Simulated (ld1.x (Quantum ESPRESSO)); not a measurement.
# Pseudopotential generation for samarium: PAW, PBEsol

Do these settings give a usable potential? It is generated, then checked for transferability, scattering, ghosts and hardness.

The numbers are computed with ld1.x (Quantum ESPRESSO) 7.5 (PBEsol, scalar-relativistic, spin-unpolarised reference atom).

## 1. Starting point

Typed settings, in words:

| Item | Value |
| --- | --- |
| element | samarium (Sm, Z = 62) |
| type | PAW |
| frozen core | [Kr] 4d10 |
| valence charge | 16 |
| reference configuration | 4f6 5s2 5p6 5d0 6s2 6p0 |
| partial waves | 5s (bound): rcut 1.80, rcutus 2.10 bohr; 6s (bound): rcut 1.80, rcutus 2.10 bohr; 5p (bound): rcut 2.20, rcutus 2.30 bohr; 6p (bound, empty): rcut 2.20, rcutus 2.30 bohr; 5d (bound, empty): rcut 2.75, rcutus 3.10 bohr; 5d channel at 2.15 Ry: rcut 2.75, rcutus 3.10 bohr; 4f (bound): rcut 1.60, rcutus 1.80 bohr; 4f channel at 0.55 Ry: rcut 1.60, rcutus 1.80 bohr |
| local potential | all-electron potential smoothed inside 2.85 bohr (lloc = -1) |
| core correction | not asked for |
| augmentation charge | PSQ, radius 1.35 bohr |

The outer shells as boxes (Hund's rule for the drawing; the calculation is spin-unpolarised):

```
[Kr] core
4d [↑↓][↑↓][↑↓][↑↓][↑↓]
4f [↑ ][↑ ][↑ ][↑ ][↑ ][↑ ][  ]
5s [↑↓]
5p [↑↓][↑↓][↑↓]
5d [  ][  ][  ][  ][  ]
6s [↑↓]
6p [  ][  ][  ]
```

An earlier all-electron run gives the scale for the radii.

All-electron outer shells of the reference configuration (PBEsol, scalar-relativistic, ld1.x):

```tsv
shell	level (eV)	outermost node (bohr)	outermost maximum (bohr)
4p	-247.18	0.30	0.56
4d	-128.69	0.28	0.59
5s	-43.30	0.69	1.27
5p	-23.25	0.74	1.43
6s	-3.60	1.70	3.66
4f	-2.51	–	0.61
5d	-1.70	0.84	2.17
6p	-1.19	2.06	4.94
```

## 2. Generation

Contents of Sm.in:

```
 &input
   title='Sm', zed=62., rel=1, dft='PBESOL', iswitch=3,
   config='[Xe] 4f6 5d0 6s2 6p0',
   nld=4, rlderiv=3.35, eminld=-5.0, emaxld=5.0, deld=0.02
 /
 &inputp
   pseudotype=3, lpaw=.true., tm=.true., lloc=-1, rcloc=2.85,
   nlcc=.false.,
   which_augfun='PSQ', rmatch_augfun=1.35,
   file_pseudopw='Sm.UPF', file_wfcaegen='ae.wfc', file_wfcncgen='nc.wfc', file_beta='beta', file_chi='chi', file_wfcusgen='us.wfc'
 /
8
5S  1  0   2.00   0.00  1.80  2.10  0.0
6S  2  0   2.00   0.00  1.80  2.10  0.0
5P  2  1   6.00   0.00  2.20  2.30  0.0
6P  3  1   0.00   0.00  2.20  2.30  0.0
5D  3  2   0.00   0.00  2.75  3.10  0.0
5D  3  2   0.00   2.15  2.75  3.10  0.0
4F  4  3   6.00   0.00  1.60  1.80  0.0
4F  4  3   0.00   0.55  1.60  1.80  0.0
 &test
   configts(1)='4f6 5s2 5p6 5d0 6s2 6p0'
 /
```

Run with:

```console
$ ld1.x < Sm.in > Sm.out
```

Output in Sm.out (without the banner and most projector matrices):

```text
     Program LD1 v.7.5
     --------------------------- All-electron run ----------------------------

     Sm
     scalar relativistic calculation

     atomic number is 62.00
     dft =PBESOL   lsd =0 sic =0 latt =0  beta=0.20 tr2=1.0E-14
     Exchange-correlation= PBESOL
                           (   1   4  10   8   0   0   0)
     mesh =1259 r(mesh) =  99.27220 a.u. xmin = -7.00 dx = 0.01250
     1 Ry =  13.60569312 eV, c = 137.03599908

     n l     nl                  e(Ry)          e(Ha)          e(eV)
     1 0     1S 1( 2.00)     -3429.4609     -1714.7305    -46660.1929
     2 0     2S 1( 2.00)      -560.4290      -280.2145     -7625.0243
     2 1     2P 1( 6.00)      -499.9710      -249.9855     -6802.4517
     3 0     3S 1( 2.00)      -122.7710       -61.3855     -1670.3848
     3 1     3P 1( 6.00)      -103.8747       -51.9373     -1413.2867
     4 0     4S 1( 2.00)       -24.3776       -12.1888      -331.6737
     4 1     4P 1( 6.00)       -18.1675        -9.0837      -247.1809
     3 2     3D 1(10.00)       -78.2849       -39.1424     -1065.1201
     5 0     5S 1( 2.00)        -3.1824        -1.5912       -43.2991
     5 1     5P 1( 6.00)        -1.7085        -0.8543       -23.2454
     4 2     4D 1(10.00)        -9.4584        -4.7292      -128.6883
     4 3     4F 1( 6.00)        -0.1844        -0.0922        -2.5083
     5 2     5D 1( 0.00)        -0.1249        -0.0624        -1.6991
     6 0     6S 1( 2.00)        -0.2646        -0.1323        -3.6004
     6 1     6P 1( 0.00)        -0.0876        -0.0438        -1.1916

     final scf error:  2.8E-15 reached in  29 iterations

     Etot =  -20847.073605 Ry,  -10423.536802 Ha, -283638.885979 eV

     Ekin =   22284.230085 Ry,   11142.115042 Ha,  303192.396016 eV
     Encl =  -50759.764611 Ry,  -25379.882306 Ha, -690621.780299 eV
     Eh   =    8091.569994 Ry,    4045.784997 Ha,  110091.418222 eV
     Exc  =    -463.109072 Ry,    -231.554536 Ha,   -6300.919916 eV

     normalization and overlap integrals

     s(1S/1S) =  1.000000  <r> =   0.0227  <r2> =    0.0007  r(max) =   0.0144
     s(2S/2S) =  1.000000  <r> =   0.0970  <r2> =    0.0111  r(max) =   0.0819
     s(2P/2P) =  1.000000  <r> =   0.0855  <r2> =    0.0089  r(max) =   0.0662
     s(3S/3S) =  1.000000  <r> =   0.2550  <r2> =    0.0743  r(max) =   0.2341
     s(3P/3P) =  1.000000  <r> =   0.2534  <r2> =    0.0744  r(max) =   0.2283
     s(4S/4S) =  1.000000  <r> =   0.5793  <r2> =    0.3787  r(max) =   0.5408
     s(4P/4P) =  1.000000  <r> =   0.6134  <r2> =    0.4280  r(max) =   0.5615
     s(3D/3D) =  1.000000  <r> =   0.2310  <r2> =    0.0628  r(max) =   0.1869
     s(5S/5S) =  1.000000  <r> =   1.4093  <r2> =    2.2363  r(max) =   1.2654
     s(5P/5P) =  1.000000  <r> =   1.6611  <r2> =    3.1422  r(max) =   1.4339
     s(4D/4D) =  1.000000  <r> =   0.6709  <r2> =    0.5225  r(max) =   0.5903
     s(4F/4F) =  1.000000  <r> =   1.0190  <r2> =    1.4706  r(max) =   0.6129
     s(5D/5D) =  1.000000  <r> =   3.3263  <r2> =   13.9297  r(max) =   2.1660
     s(6S/6S) =  1.000000  <r> =   4.2999  <r2> =   20.9977  r(max) =   3.6615
     s(6P/6P) =  1.000000  <r> =   5.9959  <r2> =   41.4113  r(max) =   4.9425

     ------------------------ End of All-electron run ------------------------

     --------------------- Generating PAW atomic setup --------------------

      Generating local potential from pseudized AE potential:
      Matching radius rcloc =   2.8500

      Local pseudo, rcloc= 2.852 Estimated cut-off energy=     3.06 Ry

      Computing core charge for PAW:

       r > 0.90 : true rho core
       r < 0.90 : rho core = a sin(br)/r    a=  30.86  b=   2.95

      Integrated core pseudo-charge :  12.38
      Wfc-us  5S rcutus= 2.112  Estimated cut-off energy=    12.13 Ry
      Wfc-us  6S rcutus= 2.112  Estimated cut-off energy=    23.89 Ry
      Wfc-us  5P rcutus= 2.277  Estimated cut-off energy=    16.04 Ry
      Wfc-us  6P rcutus= 2.277  Estimated cut-off energy=    27.36 Ry
      Wfc-us  5D rcutus= 3.074  Estimated cut-off energy=    12.01 Ry
      Wfc-us  5D rcutus= 3.074  Estimated cut-off energy=    10.88 Ry
      Wfc-us  4F rcutus= 1.818  Estimated cut-off energy=    48.27 Ry
      Wfc-us  4F rcutus= 1.818  Estimated cut-off energy=    78.14 Ry

     Required augmentation: PSQ   radius:    1.350000

     Q pseudized with Bessel functions
     Expected ecutrho=     302.2076 due to l1=  3   l2=  3

     Estimated PAW energy = -596.470522 Ryd

     The PAW screened D coefficients
     1.79546     0.76564     0.00000     0.00000     0.00000     0.00000
     0.00000     0.00000
     0.76564     0.23886     0.00000     0.00000     0.00000     0.00000
     0.00000     0.00000
     0.00000     0.00000    -0.51975    -0.07191     0.00000     0.00000
     0.00000     0.00000
     0.00000     0.00000    -0.07191    -0.03204     0.00000     0.00000
     0.00000     0.00000
     0.00000     0.00000     0.00000     0.00000    -0.10876    -0.01580
     0.00000     0.00000
     0.00000     0.00000     0.00000     0.00000    -0.01580     0.29658
     0.00000     0.00000
     0.00000     0.00000     0.00000     0.00000     0.00000     0.00000
    -1.72072    -1.29758
     0.00000     0.00000     0.00000     0.00000     0.00000     0.00000
    -1.29758    -1.77022

     The PAW descreened D coefficients (US)
    -1.89589    -0.71433     0.00000     0.00000     0.00000     0.00000
     0.00000     0.00000
    -0.71433    -0.35723     0.00000     0.00000     0.00000     0.00000
     0.00000     0.00000
     0.00000     0.00000    -0.94737    -0.33502     0.00000     0.00000
     0.00000     0.00000
     0.00000     0.00000    -0.33502    -0.13947     0.00000     0.00000
     0.00000     0.00000
     0.00000     0.00000     0.00000     0.00000     1.26031   -80.99469
     0.00000     0.00000
     0.00000     0.00000     0.00000     0.00000   -80.99469     0.84519
     0.00000     0.00000
     0.00000     0.00000     0.00000     0.00000     0.00000     0.00000
     2.73422     1.19414
     0.00000     0.00000     0.00000     0.00000     0.00000     0.00000
     1.19414    -0.47945

     ------------------- End of pseudopotential generation -------------------

     [... the all-electron block is printed once more ...]


     Computing logarithmic derivative in   3.33387
     Computing logarithmic derivative in   3.33387
     Computing the partial wave expansion
     R is outside the sphere for l=    0 j= 0.00
     R is outside the sphere for l=    0 j= 0.00
     R is outside the sphere for l=    1 j= 0.00
     R is outside the sphere for l=    1 j= 0.00
     R is outside the sphere for l=    2 j= 0.00
     R is outside the sphere for l=    2 j= 0.00
     R is outside the sphere for l=    3 j= 0.00
     R is outside the sphere for l=    3 j= 0.00

     ---------------------- Testing the pseudopotential ----------------------

     Sm
     scalar relativistic calculation

     atomic number is 62.00   valence charge is 16.00
     dft = SLA  PW   PSX  PSC   lsd =0 sic =0 latt =0  beta=0.20 tr2=1.0E-14
     mesh =1259 r(mesh) =  99.27220 xmin = -7.00 dx = 0.01250

     n l     nl             e AE (Ry)        e PS (Ry)    De AE-PS (Ry)
     4 3     4F   1( 6.00)       -0.18435       -0.18441        0.00005
     1 0     5S   1( 2.00)       -3.18243       -3.18247        0.00005
     2 1     5P   1( 6.00)       -1.70850       -1.70854        0.00004
     3 2     5D   1( 0.00)       -0.12488       -0.12490        0.00002
     2 0     6S   1( 2.00)       -0.26463       -0.26465        0.00002
     3 1     6P   1( 0.00)       -0.08758       -0.08760        0.00002

     eps = 3.0E-15  iter = 30

     Etot =  -20847.073605 Ry,  -10423.536802 Ha, -283638.885979 eV
     Etotps =  -596.470529 Ry,    -298.235264 Ha,   -8115.394972 eV

     Ekin =     315.965652 Ry,     157.982826 Ha,    4298.931698 eV
     Encl =    -598.178196 Ry,    -299.089098 Ha,   -8138.628967 eV
     Ehrt =     148.850815 Ry,      74.425408 Ha,    2025.218512 eV
     Ecxc =    -463.108800 Ry,    -231.554400 Ha,   -6300.916215 eV

     ---------------------- End of pseudopotential test ----------------------
```

Wall time 2.2 s (1 thread of Neoverse-V1, shared host). (Generation and the later configuration tests together.)

All-electron and pseudo partial waves u(r) = r·R(r), from the program's wave files:

| r (bohr) | 5d AE | 5d PS | 6p AE | 6p PS |
| --- | --- | --- | --- | --- |
| 0.155 | 0.1458 | 0.0008 | -0.0623 | -0.0123 |
| 0.310 | -0.0665 | 0.0063 | 0.0199 | -0.0465 |
| 0.465 | -0.2219 | 0.0205 | 0.1044 | -0.0953 |
| 0.620 | -0.1889 | 0.0462 | 0.0602 | -0.1484 |
| 0.775 | -0.0599 | 0.0844 | -0.0324 | -0.1952 |
| 0.930 | 0.0898 | 0.1347 | -0.1140 | -0.2269 |
| 1.085 | 0.2255 | 0.1945 | -0.1642 | -0.2386 |
| 1.240 | 0.3357 | 0.2602 | -0.1823 | -0.2295 |
| 1.395 | 0.4194 | 0.3274 | -0.1743 | -0.2024 |
| 1.550 | 0.4795 | 0.3911 | -0.1476 | -0.1624 |
| 1.705 | 0.5199 | 0.4473 | -0.1087 | -0.1150 |
| 1.860 | 0.5448 | 0.4926 | -0.0627 | -0.0645 |
| 2.015 | 0.5577 | 0.5252 | -0.0135 | -0.0137 |
| 2.170 | 0.5616 | 0.5447 | 0.0363 | 0.0363 |
| 2.325 | 0.5589 | 0.5523 | 0.0850 | 0.0850 |
| 2.480 | 0.5516 | 0.5503 | 0.1315 | 0.1315 |
| 2.635 | 0.5410 | 0.5414 | 0.1750 | 0.1750 |
| 2.790 | 0.5282 | 0.5287 | 0.2153 | 0.2153 |
| 2.945 | 0.5142 | 0.5142 | 0.2522 | 0.2522 |
| 3.100 | 0.4993 | 0.4993 | 0.2857 | 0.2857 |
| 3.255 | 0.4840 | 0.4840 | 0.3158 | 0.3158 |
| 3.410 | 0.4685 | 0.4685 | 0.3427 | 0.3427 |
| 3.565 | 0.4528 | 0.4528 | 0.3663 | 0.3663 |
| 3.720 | 0.4371 | 0.4371 | 0.3868 | 0.3868 |
| 3.875 | 0.4214 | 0.4214 | 0.4043 | 0.4043 |
| 4.030 | 0.4058 | 0.4058 | 0.4189 | 0.4189 |

## 3. Transferability test

Contents of Sm.test.in:

```
 &input
   title='Sm', zed=62., rel=1, dft='PBESOL', iswitch=2,
   config='[Xe] 4f6 5d0 6s2 6p0'
 /
 &test
   file_pseudo='Sm.UPF', nconf=8,
   configts(1)='4f6 5s2 5p6 5d0 6s2 6p0',
   configts(2)='4f6 5s2 5p6 5d0 6s1 6p0',
   configts(3)='4f6 5s2 5p6 5d0 6s0 6p0',
   configts(4)='4f5 5s2 5p6 5d0 6s0 6p0',
   configts(5)='4f5 5s2 5p6 5d0 6s2 6p0',
   configts(6)='4f4 5s2 5p6 5d0 6s0 6p0',
   configts(7)='4f5 5s2 5p6 5d1 6s1 6p0',
   configts(8)='4f5 5s2 5p6 5d1 6s2 6p0'
 /
```

Run with:

```console
$ ld1.x < Sm.test.in > Sm.test.out
```

Sm.test.out, the pseudopotential blocks:

```text
     ---------------------- Testing the pseudopotential ----------------------

     Sm
     scalar relativistic calculation

     atomic number is 62.00   valence charge is 16.00
     dft =SLA  PW   PSX  PSC   lsd =0 sic =0 latt =0  beta=0.20 tr2=1.0E-14
     mesh =1259 r(mesh) =  99.27220 xmin = -7.00 dx = 0.01250

     n l     nl             e AE (Ry)        e PS (Ry)    De AE-PS (Ry)
     4 3     4F   1( 6.00)       -0.18435       -0.18441        0.00005
     1 0     5S   1( 2.00)       -3.18243       -3.18247        0.00005
     2 1     5P   1( 6.00)       -1.70850       -1.70854        0.00004
     3 2     5D   1( 0.00)       -0.12488       -0.12490        0.00002
     2 0     6S   1( 2.00)       -0.26463       -0.26465        0.00002
     3 1     6P   1( 0.00)       -0.08758       -0.08760        0.00002

     eps = 7.6E-15  iter = 17

     Etot =  -20847.073605 Ry,  -10423.536802 Ha, -283638.885978 eV
     Etotps =  -596.470527 Ry,    -298.235264 Ha,   -8115.394952 eV

     Ekin =     315.965654 Ry,     157.982827 Ha,    4298.931725 eV
     Encl =    -598.178196 Ry,    -299.089098 Ha,   -8138.628967 eV
     Ehrt =     148.850815 Ry,      74.425407 Ha,    2025.218506 eV
     Ecxc =    -463.108800 Ry,    -231.554400 Ha,   -6300.916215 eV

     ---------------------- End of pseudopotential test ----------------------

     ---------------------- Testing the pseudopotential ----------------------

     Sm
     scalar relativistic calculation

     atomic number is 62.00   valence charge is 16.00
     dft =SLA  PW   PSX  PSC   lsd =0 sic =0 latt =0  beta=0.20 tr2=1.0E-14
     mesh =1259 r(mesh) =  99.27220 xmin = -7.00 dx = 0.01250

     n l     nl             e AE (Ry)        e PS (Ry)    De AE-PS (Ry)
     4 3     4F   1( 6.00)       -0.63325       -0.63282       -0.00042
     1 0     5S   1( 2.00)       -3.63642       -3.63662        0.00020
     2 1     5P   1( 6.00)       -2.16131       -2.16153        0.00022
     3 2     5D   1( 0.00)       -0.53032       -0.53072        0.00040
     2 0     6S   1( 1.00)       -0.61850       -0.61855        0.00005
     3 1     6P   1( 0.00)       -0.38770       -0.38774        0.00004

     eps = 6.4E-15  iter = 12

     Etot =  -20846.635297 Ry,  -10423.317649 Ha, -283632.922500 eV
     Etotps =  -596.032014 Ry,    -298.016007 Ha,   -8109.428671 eV
     dEtot_ae =       0.438308 Ry
     dEtot_ps =       0.438514 Ry,   Delta E=      -0.000206 Ry

     Ekin =     315.732948 Ry,     157.866474 Ha,    4295.765599 eV
     Encl =    -590.833230 Ry,    -295.416615 Ha,   -8038.695608 eV
     Ehrt =     141.912187 Ry,      70.956093 Ha,    1930.813666 eV
     Ecxc =    -462.843919 Ry,    -231.421960 Ha,   -6297.312328 eV

     ---------------------- End of pseudopotential test ----------------------

     ---------------------- Testing the pseudopotential ----------------------

     Sm
     scalar relativistic calculation

     atomic number is 62.00   valence charge is 16.00
     dft =SLA  PW   PSX  PSC   lsd =0 sic =0 latt =0  beta=0.20 tr2=1.0E-14
     mesh =1259 r(mesh) =  99.27220 xmin = -7.00 dx = 0.01250

     n l     nl             e AE (Ry)        e PS (Ry)    De AE-PS (Ry)
     4 3     4F   1( 6.00)       -1.15663       -1.15522       -0.00142
     1 0     5S   1( 2.00)       -4.16597       -4.16622        0.00024
     2 1     5P   1( 6.00)       -2.68645       -2.68675        0.00030
     3 2     5D   1( 0.00)       -0.99661       -0.99636       -0.00025
     2 0     6S   1( 0.00)       -1.00026       -1.00025       -0.00001
     3 1     6P   1( 0.00)       -0.70976       -0.70989        0.00013

     eps = 4.6E-15  iter = 16

     Etot =  -20845.827766 Ry,  -10422.913883 Ha, -283621.935472 eV
     Etotps =  -595.224166 Ry,    -297.612083 Ha,   -8098.437344 eV
     dEtot_ae =       1.245839 Ry
     dEtot_ps =       1.246361 Ry,   Delta E=      -0.000522 Ry

     Ekin =     315.072378 Ry,     157.536189 Ha,    4286.778083 eV
     Encl =    -582.004813 Ry,    -291.002407 Ha,   -7918.578882 eV
     Ehrt =     134.287256 Ry,      67.143628 Ha,    1827.071189 eV
     Ecxc =    -462.578986 Ry,    -231.289493 Ha,   -6293.707733 eV

     ---------------------- End of pseudopotential test ----------------------
```

5 tests gave no usable energy difference (4f5 5s2 5p6 5d0 6s0 6p0; 4f5 5s2 5p6 5d0 6s2 6p0; 4f4 5s2 5p6 5d0 6s0 6p0; 4f5 5s2 5p6 5d1 6s1 6p0; others); the test run stopped with "negative rho".

The tests as a table, with energies relative to 4f6 5s2 5p6 5d0 6s2 6p0.

```tsv
valence configuration	charge	ΔE all-electron (eV)	error AE − PS (meV)
4f6 5s2 5p6 5d0 6s1 6p0	+1	5.963	-2.8
4f6 5s2 5p6 5d0 6s0 6p0	+2	16.951	-7.1
```

## 4. Logarithmic derivatives

Taken from the files of the generation run. The phase is arctan(r·u′/u) with u = r·R, unwrapped, with energies in Ry. A pole is an energy at which the radial function vanishes at the test radius. The pseudo phase is shifted by a multiple of π to meet the all-electron one at the reference energy. Levels narrower than the energy grid can be missing from the poles. Left out: s, where the overlap operator is not positive , so their phases aren't trusted. The last column is the largest difference on the grid between −1 and +1 Ry.

| channel | radius (bohr) | reference (Ry) | poles AE | poles PS | window around the reference with phases within 0.05 rad (Ry) | largest difference near zero (rad) |
| --- | --- | --- | --- | --- | --- | --- |
| p | 3.33 | -0.09 | -1.63, 2.64 | -1.63, 2.59 | below 4.1 | 0.003 |
| d | 3.33 | -0.12 | 0.42, 4.54 | 0.41, 3.04 | below 2.6 | 0.006 |
| f | 3.33 | -0.18 | -0.16, 2.72 | -0.16, 2.74 | below 4.1 | 0.000 |

Phases (rad) along the scan:

| E (Ry) | d AE | d PS | f AE | f PS |
| --- | --- | --- | --- | --- |
| -5.00 | 1.435 | 1.435 | 1.443 | 1.443 |
| -4.48 | 1.427 | 1.428 | 1.437 | 1.437 |
| -3.96 | 1.417 | 1.418 | 1.429 | 1.429 |
| -3.44 | 1.406 | 1.406 | 1.420 | 1.420 |
| -2.92 | 1.391 | 1.391 | 1.409 | 1.409 |
| -2.40 | 1.370 | 1.371 | 1.396 | 1.396 |
| -1.88 | 1.341 | 1.341 | 1.378 | 1.378 |
| -1.36 | 1.290 | 1.290 | 1.353 | 1.353 |
| -0.84 | 1.178 | 1.177 | 1.314 | 1.314 |
| -0.32 | 0.535 | 0.535 | 1.186 | 1.186 |
| 0.20 | -1.429 | -1.432 | -1.918 | -1.918 |
| 0.72 | -1.681 | -1.686 | -2.174 | -2.174 |
| 1.24 | -1.841 | -1.849 | -3.288 | -3.287 |
| 1.76 | -2.172 | -2.183 | -4.373 | -4.371 |
| 2.28 | -3.596 | -3.600 | -4.616 | -4.614 |
| 2.80 | -4.379 | -4.459 | -4.726 | -4.722 |
| 3.32 | -4.562 | -7.197 | -4.813 | -4.804 |
| 3.84 | -4.645 | -7.667 | -4.929 | -4.905 |
| 4.36 | -4.697 | -7.748 | -5.248 | -5.124 |
| 4.88 | -4.739 | -7.791 | -6.960 | -6.279 |

## 5. Cutoff and ghost test in a Bessel basis

This step uses the generator's waves and projectors in a separate script. Basis: spherical Bessel functions vanishing at 20 bohr, q² up to the cutoff; potential fixed at the reference.

No cutoffs are read. The overlap operator is not positive in s (lowest eigenvalue -1.711), so the test is not defined there. The ghost test is not conclusive.

## 6. Results

| quantity | value |
| --- | --- |
| cutoffs | not determined |
| bound ghosts | not determined |
| largest test error (AE − PS) | -7.1 meV, for 4f6 5s2 5p6 5d0 6s0 6p0 (5 tests unsolved) |
| largest phase difference near zero energy, channels read | 0.006 rad |
| lowest eigenvalue of the overlap (Bessel basis) | -1.711 (s) |
| density cutoff estimated by the generator | 302 Ry |

What this shows: The overlap operator is not positive definite in s, so a plane-wave run would break down once the basis is large enough. By total energies transferability is good where solved: the largest error is 7.1 meV on 17.0 eV, for 4f6 5s2 5p6 5d0 6s0 6p0. The test run broke off, so later configurations gave nothing; the verdict rests on few tests. No cutoffs are read. Ghosts could not be judged. Near zero energy the phases of the channels with partial waves that could be evaluated agree within 0.006 rad. These are tests on the free atom; a crystal test is still owed.
